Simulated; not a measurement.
# RbLiGa: a short molecular-dynamics run

Aim: set RbLiGa (an element-swapped structure, 12 atoms, not relaxed) in motion for 30 steps of 1 fs under a Langevin thermostat at 300 K, and see how temperature, energy and positions respond.

All numbers below are computed with an electronic-structure code (DFT r2SCAN, plane waves, PAW, scalar-relativistic, no spin polarisation).

## Step 1: The system as given

The cell holds 12 atoms (Ga4Li4Rb4): a = 6.829 Å, b = 3.658 Å, c = 9.242 Å, α = 90.00°, β = 90.00°, γ = 90.00°.

Coordinates:

```
Li Ga Rb
1.0
     6.82942    0.00000    0.00000
     0.00000    3.65803    0.00000
     0.00000    0.00000    9.24177
Li Ga Rb
4 4 4
Direct
  0.10430 0.25000 0.49780
  0.39570 0.75000 0.99780
  0.60430 0.25000 0.00220
  0.89570 0.75000 0.50220
  0.31210 0.25000 0.95220
  0.18790 0.75000 0.45220
  0.81210 0.25000 0.54780
  0.68790 0.75000 0.04780
  0.99620 0.25000 0.17970
  0.50380 0.75000 0.67970
  0.49620 0.25000 0.32030
  0.00380 0.75000 0.82030
```

## Step 2: Molecular dynamics

Contents of input.yaml:

```yaml
crystal:
  lattice:
    - [6.829425, 0.0, 0.0]
    - [0.0, 3.658026, 0.0]
    - [0.0, 0.0, 9.241767]
  atoms:
    - { symbol: Li, position: [0.1043, 0.25, 0.4978] }
    - { symbol: Li, position: [0.3957, 0.75, 0.9978] }
    - { symbol: Li, position: [0.6043, 0.25, 0.0022] }
    - { symbol: Li, position: [0.8957, 0.75, 0.5022] }
    - { symbol: Ga, position: [0.3121, 0.25, 0.9522] }
    - { symbol: Ga, position: [0.1879, 0.75, 0.4522] }
    - { symbol: Ga, position: [0.8121, 0.25, 0.5478] }
    - { symbol: Ga, position: [0.6879, 0.75, 0.0478] }
    - { symbol: Rb, position: [0.9962, 0.25, 0.1797] }
    - { symbol: Rb, position: [0.5038, 0.75, 0.6797] }
    - { symbol: Rb, position: [0.4962, 0.25, 0.3203] }
    - { symbol: Rb, position: [0.0038, 0.75, 0.8203] }
  symmetry: { detect: false }
kpoints:
  mp_grid: { grid: [2, 4, 2] }
magnetization:
  spin_polarized: false
scf:
  occupations: { method: fermi_dirac, width: 0.05 }
hamiltonian:
  pseudopotentials: { kind: paw }
  xc: r2scan
basis:
  ecutwfc: 420
md:
  timestep: 1.0
  n_steps: 30
  ensemble: nvt_langevin
  temperature: 300.0
  initial_velocities: maxwell_boltzmann
  seed: 564128
```

Run with:

```sh
$ dft run input.yaml --threads 2 --pin off --max-ram 2560MiB --backend cpu --events-out ev --progress --plain --runs-dir out
```

The program printed, cut to the lines that bear on the results:

```text
Warning: basis.ecutwfc = 420 eV is below the records' recommended 500 eV, and the density's cutoff is lower with it unless basis.ecutrho_ratio is high enough to keep the records' density cutoff: compare with a run at a higher cutoff
Warning: RAYON_NUM_THREADS=2 ignored (pool sized by the plan → 2); use --threads N
[...]
Pseudopotentials: kind: paw
Pseudopotential: Li, paw, valence charge 3, recommended cutoff 500 eV (meta_gga), Li.paw
Pseudopotential: Ga, paw, valence charge 13, recommended cutoff 500 eV (meta_gga), Ga.paw
Pseudopotential: Rb, paw, valence charge 9, recommended cutoff 500 eV (meta_gga), Rb.paw
Functional definition: r2SCAN
[...]
Crystal: 12 atoms, lattice volume = 230.880 Å³
Basis set: ecut = 420 eV, 4489 PW (Γ), exchange–correlation on 192×100×256 points (64 copies of the dense FFT grid, shifted against one another)
Bands: 62, of which v1, the nominal top of the filled ones, is band 50 counted from 1 (49 counted from 0)
Symmetry: 1 space group operations
k-points: 12 of 16 (time reversal used)
[...]
SCF iter   1: F=—  HF=-29078.229116 eV  |F-HF|=—  |Δ(HF+E_count)|=         —  Δρ=6.54e-3  dr2=1.06e-1  dr2_τ=7.16e-2  ethr=1.77e-3  ⟨swp⟩=8.0  Hψ=3194  notcnv=0  defer=10
[...]
md step     0: t =     0.00 fs  T =   275.0 K  F+E_penalty+E_count = -29078.52856622 eV  E_kin = 0.426558 eV  (10 SCF iters)
[...]
md step     7: t =     7.00 fs  T =   389.0 K  F+E_penalty+E_count = -29078.66989923 eV  E_kin = 0.603320 eV  (6 SCF iters)
[...]
md step    14: t =    14.00 fs  T =   954.2 K  F+E_penalty+E_count = -29079.73279425 eV  E_kin = 1.480036 eV  (6 SCF iters)
[...]
md step    21: t =    21.00 fs  T =  1708.0 K  F+E_penalty+E_count = -29081.45070914 eV  E_kin = 2.649295 eV  (7 SCF iters)
[...]
md step    28: t =    28.00 fs  T =  2536.6 K  F+E_penalty+E_count = -29083.28004180 eV  E_kin = 3.934550 eV  (6 SCF iters)
md step    29: t =    29.00 fs  T =  2630.4 K  F+E_penalty+E_count = -29083.49945524 eV  E_kin = 4.080054 eV  (6 SCF iters)
[...]
md step    30: t =    30.00 fs  T =  2747.7 K  F+E_penalty+E_count = -29083.70173009 eV  E_kin = 4.261980 eV  (10 SCF iters)
[...]
SCF iter   2: F=-29083.701730 eV  HF=-29083.701730 eV  |F-HF|=7.28e-12  |Δ(HF+E_count)|=  2.47e-10  Δρ=4.49e-7  dr2=1.03e-9  dr2_τ=5.36e-12  ethr=1.84e-12  ⟨swp⟩=3.0  Hψ=1874  notcnv=0
[...]
SCF converged after 2 iterations
Free energy (F): -29083.701730 eV
[...]
E sigma→0 (E₀):  -29083.671107 eV
Entropy (-TS):   -0.061247 eV (-5.104 meV/atom)
Fermi energy:    8.346353 eV
[...]
--- Forces (eV/Å), atoms counted from 1 ---
  atom   1  Li    -0.05383122    -0.19471518     0.71973530
  atom   2  Li     0.03599348    -0.26575885     0.61746605
  atom   3  Li    -0.01430139    -0.06290301    -1.34711567
  atom   4  Li     0.19672844     0.43840802    -1.37721935
  atom   5  Ga     0.45650146     0.19165454    -0.37811615
  atom   6  Ga    -0.87560402     0.31682496    -0.62103125
  atom   7  Ga     1.35457423    -0.38675919     0.85588526
  atom   8  Ga    -1.18757778     0.08032668     1.21011126
[...]
--- MD trajectory: 30 steps, t = 0.0 → 30.0 fs ---
  final state: T = 2747.7 K   F+E_penalty+E_count = -29083.70173009 eV   E_kin = 4.261980 eV
```

It took 11 min on 2 threads of an Arm CPU, shared host; peak memory 0.91 GiB.

## Step 3: The trajectory

One step in 3; energies are changes from step 0; msd is the mean square displacement from the start, the centre of mass held:

| time (fs) | T (K) | potential energy change (meV/atom) | msd Li (Å²) | msd Ga (Å²) | msd Rb (Å²) |
| --- | --- | --- | --- | --- | --- |
| 0.0 | 275 | 0.0 | 0.000 | 0.000 | 0.000 |
| 3.0 | 239 | 3.3 | 0.001 | 0.000 | 0.000 |
| 6.0 | 324 | -5.4 | 0.002 | 0.000 | 0.000 |
| 9.0 | 498 | -30.1 | 0.006 | 0.001 | 0.000 |
| 12.0 | 705 | -67.8 | 0.015 | 0.002 | 0.001 |
| 15.0 | 1070 | -118.6 | 0.035 | 0.004 | 0.001 |
| 18.0 | 1373 | -178.4 | 0.076 | 0.006 | 0.001 |
| 21.0 | 1708 | -243.5 | 0.145 | 0.009 | 0.002 |
| 24.0 | 2123 | -311.5 | 0.252 | 0.012 | 0.002 |
| 27.0 | 2513 | -376.4 | 0.406 | 0.015 | 0.003 |
| 30.0 | 2748 | -431.1 | 0.614 | 0.018 | 0.004 |

time (fs), T (K) and a bar:
```
      0.0        275 
      1.0        249 
      3.0        239 
      4.0        245 
      5.0        275 
      7.0        389 ##
      8.0        452 ###
      9.0        498 ###
     10.0        537 ####
     12.0        705 ######
     13.0        831 #######
     14.0        954 #########
     16.0       1160 ###########
     17.0       1242 ############
     18.0       1373 ##############
     20.0       1593 ################
     21.0       1708 ##################
     22.0       1875 ####################
     23.0       1966 #####################
     25.0       2238 ########################
     26.0       2381 ##########################
     27.0       2513 ###########################
     29.0       2630 #############################
     30.0       2748 ##############################
```

## Step 4: Positions and forces

Extended XYZ, with forces in eV/Å:

```xyz
12
Lattice="6.829 0.000 0.000 0.000 3.658 0.000 0.000 0.000 9.242" Properties=species:S:1:pos:R:3:forces:R:3 pbc="T T T" time_fs=4.0 T=245 dE=0.0236
Li    0.700    0.891    4.633    1.104    0.365    1.198
Li    2.697    2.715    9.234   -0.870    0.711    1.268
Li    4.105    0.923    0.037    1.033   -0.239   -0.990
Li    6.151    2.759    4.648   -1.279   -0.316   -1.016
Ga    2.137    0.922    8.787   -1.845   -0.633   -1.247
Ga    1.279    2.735    4.183    1.986   -0.293   -1.231
Ga    5.533    0.918    5.070   -1.746    0.244    0.922
Ga    4.709    2.746    0.443    1.597    0.136    0.935
Rb    6.803    0.920    1.650    0.909   -0.003    0.726
Rb    3.449    2.741    6.286   -0.900    0.028    0.655
Rb    3.385    0.908    2.960    0.836   -0.014   -0.617
Rb    0.020    2.746    7.580   -0.824    0.014   -0.603
12
Lattice="6.829 0.000 0.000 0.000 3.658 0.000 0.000 0.000 9.242" Properties=species:S:1:pos:R:3:forces:R:3 pbc="T T T" time_fs=8.0 T=452 dE=-0.2415
Li    0.713    0.882    4.684    1.046    0.387    1.389
Li    2.677    2.700    9.278   -0.737    1.058    1.515
Li    4.114    0.917    0.023    0.921   -0.108   -1.025
Li    6.158    2.763    4.626   -1.411   -0.370   -1.058
Ga    2.139    0.928    8.770   -1.736   -0.973   -1.411
Ga    1.281    2.726    4.181    2.027   -0.301   -1.370
Ga    5.514    0.919    5.077   -1.528    0.296    0.810
Ga    4.726    2.750    0.443    1.343   -0.026    0.863
Rb    6.802    0.923    1.640    0.960   -0.005    0.821
Rb    3.455    2.740    6.293   -0.932    0.043    0.670
Rb    3.384    0.905    2.956    0.806   -0.026   -0.609
Rb    0.012    2.747    7.578   -0.757    0.026   -0.597
12
Lattice="6.829 0.000 0.000 0.000 3.658 0.000 0.000 0.000 9.242" Properties=species:S:1:pos:R:3:forces:R:3 pbc="T T T" time_fs=11.0 T=619 dE=-0.6463
Li    0.732    0.882    4.736    0.904    0.250    1.552
Li    2.657    2.700    9.334   -0.651    0.990    1.694
Li    4.136    0.904   -0.013    0.752    0.189   -1.161
Li    6.145    2.762    4.590   -1.323   -0.304   -1.185
Ga    2.137    0.930    8.755   -1.483   -0.950   -1.472
Ga    1.287    2.719    4.177    1.834   -0.177   -1.415
Ga    5.497    0.919    5.083   -1.246    0.255    0.764
Ga    4.740    2.753    0.444    1.086   -0.290    0.873
Rb    6.803    0.926    1.634    0.965   -0.002    0.884
Rb    3.457    2.740    6.299   -0.932    0.045    0.682
Rb    3.383    0.905    2.953    0.779   -0.033   -0.614
Rb    0.006    2.747    7.574   -0.685    0.027   -0.603
12
Lattice="6.829 0.000 0.000 0.000 3.658 0.000 0.000 0.000 9.242" Properties=species:S:1:pos:R:3:forces:R:3 pbc="T T T" time_fs=15.0 T=1070 dE=-1.4232
Li    0.769    0.885    4.832    0.638    0.044    1.733
Li    2.625    2.721    9.436   -0.535    0.548    1.823
Li    4.181    0.900   -0.081    0.423    0.407   -1.380
Li    6.103    2.757    4.523   -0.943   -0.139   -1.429
Ga    2.132    0.932    8.736   -0.960   -0.576   -1.461
Ga    1.297    2.711    4.171    1.281    0.004   -1.418
Ga    5.474    0.923    5.092   -0.753    0.128    0.743
Ga    4.761    2.758    0.446    0.674   -0.442    0.935
Rb    6.806    0.926    1.629    0.929    0.001    0.962
Rb    3.460    2.740    6.309   -0.907    0.050    0.712
Rb    3.383    0.908    2.949    0.719   -0.045   -0.626
Rb   -0.001    2.745    7.566   -0.566    0.021   -0.593
12
Lattice="6.829 0.000 0.000 0.000 3.658 0.000 0.000 0.000 9.242" Properties=species:S:1:pos:R:3:forces:R:3 pbc="T T T" time_fs=19.0 T=1499 dE=-2.3961
Li    0.811    0.886    4.963    0.399   -0.121    1.769
Li    2.582    2.748    9.571   -0.397    0.154    1.791
Li    4.229    0.909   -0.170    0.171    0.290   -1.527
Li    6.035    2.741    4.429   -0.430    0.199   -1.655
Ga    2.127    0.934    8.714   -0.441   -0.215   -1.377
Ga    1.308    2.704    4.163    0.565    0.142   -1.356
Ga    5.450    0.928    5.099   -0.219   -0.179    0.797
Ga    4.781    2.759    0.448    0.181   -0.291    1.016
Rb    6.811    0.927    1.627    0.843   -0.015    1.004
Rb    3.462    2.741    6.323   -0.825    0.072    0.711
Rb    3.388    0.911    2.944    0.581   -0.067   -0.609
Rb   -0.007    2.740    7.556   -0.427    0.030   -0.563
12
Lattice="6.829 0.000 0.000 0.000 3.658 0.000 0.000 0.000 9.242" Properties=species:S:1:pos:R:3:forces:R:3 pbc="T T T" time_fs=22.0 T=1875 dE=-3.1931
Li    0.848    0.884    5.080    0.251   -0.168    1.669
Li    2.547    2.765    9.686   -0.290   -0.024    1.633
Li    4.264    0.924   -0.255    0.071    0.075   -1.623
Li    5.976    2.726    4.337   -0.118    0.410   -1.786
Ga    2.121    0.935    8.696   -0.146   -0.043   -1.214
Ga    1.316    2.698    4.156    0.077    0.194   -1.260
Ga    5.434    0.929    5.105    0.203   -0.376    0.911
Ga    4.796    2.758    0.449   -0.192   -0.066    1.137
Rb    6.816    0.929    1.626    0.763   -0.035    0.997
Rb    3.463    2.744    6.333   -0.759    0.086    0.669
Rb    3.392    0.913    2.939    0.443   -0.086   -0.599
Rb   -0.012    2.739    7.547   -0.301    0.034   -0.535
12
Lattice="6.829 0.000 0.000 0.000 3.658 0.000 0.000 0.000 9.242" Properties=species:S:1:pos:R:3:forces:R:3 pbc="T T T" time_fs=26.0 T=2381 dE=-4.2663
Li    0.910    0.887    5.261    0.059   -0.216    1.288
Li    2.498    2.793    9.857   -0.115   -0.226    1.182
Li    4.315    0.934   -0.395   -0.004   -0.041   -1.608
Li    5.900    2.711    4.191    0.142    0.487   -1.734
Ga    2.112    0.933    8.670    0.187    0.151   -0.830
Ga    1.324    2.690    4.145   -0.485    0.284   -1.013
Ga    5.415    0.926    5.111    0.813   -0.442    1.001
Ga    4.814    2.758    0.450   -0.710    0.062    1.266
Rb    6.829    0.935    1.626    0.629   -0.051    0.942
Rb    3.462    2.748    6.346   -0.665    0.082    0.585
Rb    3.398    0.917    2.933    0.303   -0.112   -0.591
Rb   -0.020    2.741    7.533   -0.155    0.022   -0.489
12
Lattice="6.829 0.000 0.000 0.000 3.658 0.000 0.000 0.000 9.242" Properties=species:S:1:pos:R:3:forces:R:3 pbc="T T T" time_fs=30.0 T=2748 dE=-5.1732
Li    0.980    0.890    5.464   -0.054   -0.195    0.720
Li    2.451    2.812   10.041    0.036   -0.266    0.617
Li    4.369    0.936   -0.566   -0.014   -0.063   -1.347
Li    5.833    2.700    4.013    0.197    0.438   -1.377
Ga    2.101    0.928    8.645    0.457    0.192   -0.378
Ga    1.330    2.681    4.132   -0.876    0.317   -0.621
Ga    5.400    0.922    5.118    1.355   -0.387    0.856
Ga    4.829    2.758    0.454   -1.188    0.080    1.210
Rb    6.841    0.940    1.627    0.511   -0.058    0.851
Rb    3.461    2.751    6.359   -0.542    0.068    0.507
Rb    3.404    0.918    2.925    0.184   -0.130   -0.573
Rb   -0.028    2.743    7.518   -0.066    0.003   -0.466
```

## Step 5: Outcome

| quantity | value |
| --- | --- |
| length | 30 steps of 1 fs |
| temperature, first and last step | 275 and 2748 K |
| temperature, second half | mean 1916 K, from 1070 to 2748 K |
| potential energy, second half | -277 meV/atom from the start |
| mean square displacement, second half | Li 0.243, Ga 0.010, Rb 0.002 Å² |

In words: Against a set 300 K the second half averages 1916 K, going from 1070 to 2748 K over that half; the potential energy of that half lies 277 meV/atom under the start, so the atoms have moved to lower-lying arrangements, and the energy set free heats the cell. Settings off the usual here: crystal.symmetry, hamiltonian.xc. 30 fs on 12 atoms is far too short and small for converged averages. The cutoff lies under what these potentials recommend, so forces and energies are not converged in the basis. The k-mesh is coarse for this cell.
